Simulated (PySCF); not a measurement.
# CH3CdClO (SMILES C[O][Cd][Cl]) at 6 levels

Wanted: a comparison of 6 runs (HF/STO-3G, HF/def2-TZVP, PBE0/def2-SVP, B3LYP/def2-SVPD, B3LYP/def2-TZVP, CCSD/def2-SVPD) of CH3CdClO. The job is set up through a Python script.

The results are computed with PySCF 2.14.0.

1 further run of the same task is left out (set aside as unsound or not needed).

## Step 1: The system as given

The species is CH3CdClO (7 atoms), meant as a singlet with charge 0. As SMILES, `C[O][Cd][Cl]`. The shape is that of a PBE0-D4/def2-TZVP optimisation.

Bond lengths: C1–O2 1.402 Å, O2–Cd3 1.962 Å, Cd3–Cl4 2.264 Å, C1–H5 1.099 Å, C1–H6 1.099 Å, C1–H7 1.096 Å. Angles: C1–O2–Cd3 122.5°, O2–Cd3–Cl4 175.8°, O2–C1–H5 113.2°, O2–C1–H6 113.2°, O2–C1–H7 107.9°, H5–C1–H6 107.7°, H5–C1–H7 107.2°, H6–C1–H7 107.2°.

## Step 2: Energy and forces at HF/STO-3G (run 1)

calc.py reads:

```python
import pyscf.grad
from pyscf import gto

molecule = gto.M(
    atom='''
C        0.763700       0.871600       0.170400
O        0.087400      -0.153000       0.846700
Cd      -1.151900      -1.375100      -0.058700
Cl      -2.606300      -2.860200      -0.956500
H        1.429700       0.502100      -0.622000
H        0.088500       1.613500      -0.278800
H        1.388900       1.401100       0.898800
''',
    max_memory=1860,
    basis='sto-3g',
    verbose=3,
)

hf = molecule.RHF()
hf.conv_tol = 1e-10
hf.kernel()
if not hf.converged:
    hf = hf.newton().run(hf.mo_coeff, hf.mo_occ)

e_tot = hf.e_tot
print('Final energy', e_tot)
grad = hf.Gradients().kernel()
hf.analyze()
```

On the command line:

```bash
$ OMP_NUM_THREADS=1 python calc.py
```

The program printed:

```text
converged SCF energy = -5979.2872300941
Final energy -5979.287230094097
--------------- RHF gradients ---------------
         x                y                z
0 C    -0.0011091689    -0.0042400290     0.0092816042
1 O     0.0408565043     0.0476197740     0.0059439997
2 Cd    -0.0187520147    -0.0193467147    -0.0109109547
3 Cl    -0.0150017150    -0.0152836535    -0.0093820515
4 H    -0.0006660281    -0.0039892068     0.0010132952
5 H    -0.0034069850    -0.0017110873     0.0017041067
6 H    -0.0019205926    -0.0030490827     0.0023500004
----------------------------------------------
**** MO energy ****
MO #1   energy= -945.15079870063   occ= 2
MO #2   energy= -139.113684066826  occ= 2
MO #3   energy= -131.317926373088  occ= 2
MO #4   energy= -131.317871729365  occ= 2
MO #5   energy= -131.315602020616  occ= 2
MO #6   energy= -103.564196017016  occ= 2
MO #7   energy= -26.3073303901291  occ= 2
MO #8   energy= -23.3066195733137  occ= 2
MO #9   energy= -23.3063878682192  occ= 2
MO #10  energy= -23.3027330236604  occ= 2
MO #11  energy= -20.1501601080965  occ= 2
MO #12  energy= -15.3826467464325  occ= 2
MO #13  energy= -15.3826458537183  occ= 2
MO #14  energy= -15.3785204700767  occ= 2
MO #15  energy= -15.3783315684392  occ= 2
MO #16  energy= -15.3734395252516  occ= 2
MO #17  energy= -11.0672738985571  occ= 2
MO #18  energy= -10.2605349281873  occ= 2
MO #19  energy= -7.70317267971214  occ= 2
MO #20  energy= -7.69975766640675  occ= 2
MO #21  energy= -7.6997402271445   occ= 2
MO #22  energy= -4.07059668693182  occ= 2
MO #23  energy= -2.87788605759716  occ= 2
MO #24  energy= -2.87710195909425  occ= 2
MO #25  energy= -2.87706040313688  occ= 2
MO #26  energy= -1.19622282580314  occ= 2
MO #27  energy= -0.931740407978654 occ= 2
MO #28  energy= -0.840790358368026 occ= 2
MO #29  energy= -0.556867048523891 occ= 2
MO #30  energy= -0.554058662992829 occ= 2
MO #31  energy= -0.507595843959336 occ= 2
MO #32  energy= -0.485939180856634 occ= 2
MO #33  energy= -0.482367704228146 occ= 2
MO #34  energy= -0.48229907629291  occ= 2
MO #35  energy= -0.481083438491615 occ= 2
MO #36  energy= -0.427070593227349 occ= 2
MO #37  energy= -0.362878980240588 occ= 2
MO #38  energy= -0.344785398035467 occ= 2
MO #39  energy= -0.341361238783259 occ= 2
MO #40  energy= -0.291284830583362 occ= 2
MO #41  energy= -0.282539014417409 occ= 2
MO #42  energy= 0.27226275392195   occ= 0
MO #43  energy= 0.296478754801508  occ= 0
MO #44  energy= 0.301655169248103  occ= 0
MO #45  energy= 0.61297607786189   occ= 0
MO #46  energy= 0.697574169038809  occ= 0
MO #47  energy= 0.712187440755141  occ= 0
MO #48  energy= 0.73905398756554   occ= 0
MO #49  energy= 0.795980245757063  occ= 0
 ** Mulliken atomic charges  **
charge of    0C =     -0.00989
charge of    1O =     -0.52450
charge of    2Cd =      1.13815
charge of    3Cl =     -0.63442
charge of    4H =      0.00511
charge of    5H =      0.00513
charge of    6H =      0.02042
Dipole moment(X, Y, Z, Debye):  1.35694,  1.58075,  0.20073
```

Wall time 5.4 s (1 thread of Intel Xeon at 2.70GHz, shared host); peak memory 0.12 GiB.

## Step 3: Energy and forces at HF/def2-TZVP (core potential) (run 2)

job.py reads:

```python
from pyscf import gto, scf

mol = gto.M(
    atom='''
C      1.443184     1.647085     0.322009
O      0.165162    -0.289128     1.600031
Cd    -2.176776    -2.598562    -0.110927
Cl    -4.925193    -5.404995    -1.807523
H      2.701741     0.948831    -1.175410
H      0.167241     3.049073    -0.526856
H      2.624641     2.647695     1.698486
''',
    verbose=4,
    spin=0,
    basis='def2-tzvp',
    unit='bohr',
    max_memory=1860,
    ecp={'Cd': 'def2-svp'},
    charge=0,
)

mf = scf.RHF(mol)
mf.conv_tol = 1e-10
mf.kernel()
if not mf.converged:
    mf = mf.newton().run(mf.mo_coeff, mf.mo_occ)

etot = mf.e_tot
print('Final energy', etot)
grad = mf.nuc_grad_method().kernel()
mf.analyze()
```

On the command line:

```bash
$ OMP_NUM_THREADS=1 python job.py
```

The program printed:

```text
PySCF version 2.14.0

[... 85 lines left out ...]
One-electron Energy =                -1527.142724511599681
[... 21 lines left out ...]
MO #17  energy= -0.798891193813732 occ= 2
[... 19 lines left out ...]
MO #37  energy= 0.317376046608016  occ= 0
[... 19 lines left out ...]
MO #57  energy= 0.765303726872506  occ= 0
[... 19 lines left out ...]
MO #77  energy= 1.93322273468612   occ= 0
[... 19 lines left out ...]
MO #97  energy= 2.50464740243046   occ= 0
[... 19 lines left out ...]
MO #117 energy= 3.09930886182174   occ= 0
[... 19 lines left out ...]
MO #137 energy= 4.86549638023627   occ= 0
[... 19 lines left out ...]
MO #157 energy= 115.506994028954   occ= 0
[... 167 lines left out ...]
Dipole moment(X, Y, Z, Debye):  0.83714,  1.18229, -0.55275
```

It took 51 s on 1 thread of Intel Xeon at 2.70GHz, shared host; peak memory 0.7 GiB.

Runs 3 to 5 aren't shown in full; the table further down has their settings and results.

## Step 4: A single-point energy at CCSD/def2-SVPD (core potential) (run 6)

run.py reads:

```python
from pyscf import gto, cc

molecule = gto.Mole()
molecule.atom = '''
C        0.763700       0.871600       0.170400
O        0.087400      -0.153000       0.846700
Cd      -1.151900      -1.375100      -0.058700
Cl      -2.606300      -2.860200      -0.956500
H        1.429700       0.502100      -0.622000
H        0.088500       1.613500      -0.278800
H        1.388900       1.401100       0.898800
'''
molecule.charge = 0
molecule.spin = 0
molecule.verbose = 3
molecule.ecp = {'Cd': 'def2-svp'}
molecule.basis = 'def2-svpd'
molecule.max_memory = 1860
molecule.build()

mf = molecule.RHF()
mf.conv_tol = 1e-10
mf.kernel()
if not mf.converged:
    mf = mf.newton().run(mf.mo_coeff, mf.mo_occ)

mycc = cc.CCSD(mf, frozen=7)
mycc.kernel()
energy = mycc.e_tot
print('E = %.10f Eh' % energy)
mf.analyze()
```

On the command line:

```bash
$ OMP_NUM_THREADS=1 python run.py
```

The program printed:

```text
converged SCF energy = -740.624747466895
[... 10 lines left out ...]
MO #8   energy= -4.87899007673286  occ= 2
[... 14 lines left out ...]
MO #23  energy= -0.483987092789114 occ= 2
[... 14 lines left out ...]
MO #38  energy= 0.209802380917322  occ= 0
[... 14 lines left out ...]
MO #53  energy= 0.421393731219179  occ= 0
[... 14 lines left out ...]
MO #68  energy= 0.694316733917418  occ= 0
[... 14 lines left out ...]
MO #83  energy= 1.14621684062041   occ= 0
[... 14 lines left out ...]
MO #98  energy= 1.79568503960312   occ= 0
[... 14 lines left out ...]
MO #113 energy= 3.05740323068154   occ= 0
[... 14 lines left out ...]
MO #128 energy= 57.4045266504061   occ= 0
[... 8 lines left out ...]
Dipole moment(X, Y, Z, Debye):  0.88034,  1.23316, -0.54814
```

It took 2.9 min on 1 thread of Intel Xeon at 2.70GHz, shared host; peak memory 1.8 GiB.

## Step 5: The series

| run | level | core potential | integration grid | energy (Eh) | dipole moment (D) of the reference | HOMO energy (eV) | LUMO energy (eV) | wall time |
| --- | --- | --- | --- | --- | --- | --- | --- | --- |
| 1 | HF/STO-3G | – | – | -5979.287230 | 2.09 | -7.69 | 7.41 | 5.4 s |
| 2 | HF/def2-TZVP (core potential) | def2-svp | – | -740.935606 | 1.55 | -11.26 | 1.12 | 51 s |
| 3 | PBE0/def2-SVP (core potential) | def2-svp | 5 | -742.572838 | 1.60 | -7.29 | -1.64 | 49 s |
| 4 | B3LYP/def2-SVPD (core potential) | def2-svp | 5 | -742.951928 | 1.66 | -7.37 | -2.23 | 79 s |
| 5 | B3LYP/def2-TZVP (core potential) | def2-svp | 5 | -743.269662 | 1.59 | -7.28 | -2.13 | 1.9 min |
| 6 | CCSD/def2-SVPD (core potential) | def2-svp | – | -741.514357 | 1.61 | -11.35 | 0.90 | 2.9 min |

## Step 6: Summary of results

| quantity | value |
| --- | --- |
| run 6: total energy | -741.51436 Eh |
| run 6: dipole moment (Hartree–Fock density) | 1.61 D |
| run 6: HOMO energy (Hartree–Fock orbitals) | -11.35 eV |
| run 6: LUMO energy (Hartree–Fock orbitals) | 0.90 eV |
| run 6: HOMO–LUMO gap (Hartree–Fock orbitals) | 12.25 eV |
| run 6: correlation energy (7 core orbitals frozen) | -889.6 mEh |
| run 6: T1 diagnostic | 0.016 |

In words: Over runs 1, 2, 3, 4, 5 the dipole moment (its size) runs from 1.55 D (HF/def2-TZVP) to 2.09 D (HF/STO-3G). The two ends differ in basis and core potential. Over runs 1, 2, 3, 4, 5 the HOMO–LUMO gap runs from 5.14 eV (B3LYP/def2-SVPD) to 15.10 eV (HF/STO-3G). The two ends differ in method and basis and core potential. Totals of different functionals can't be ranked against each other. Some runs of one species differ in core potentials or relativity; totals across that change don't compare. In run 1 the basis is minimal, so the values are rough. In run 1 relativity is left out where basis or elements ask for it. All runs together took 8 min, the longest 2.9 min.
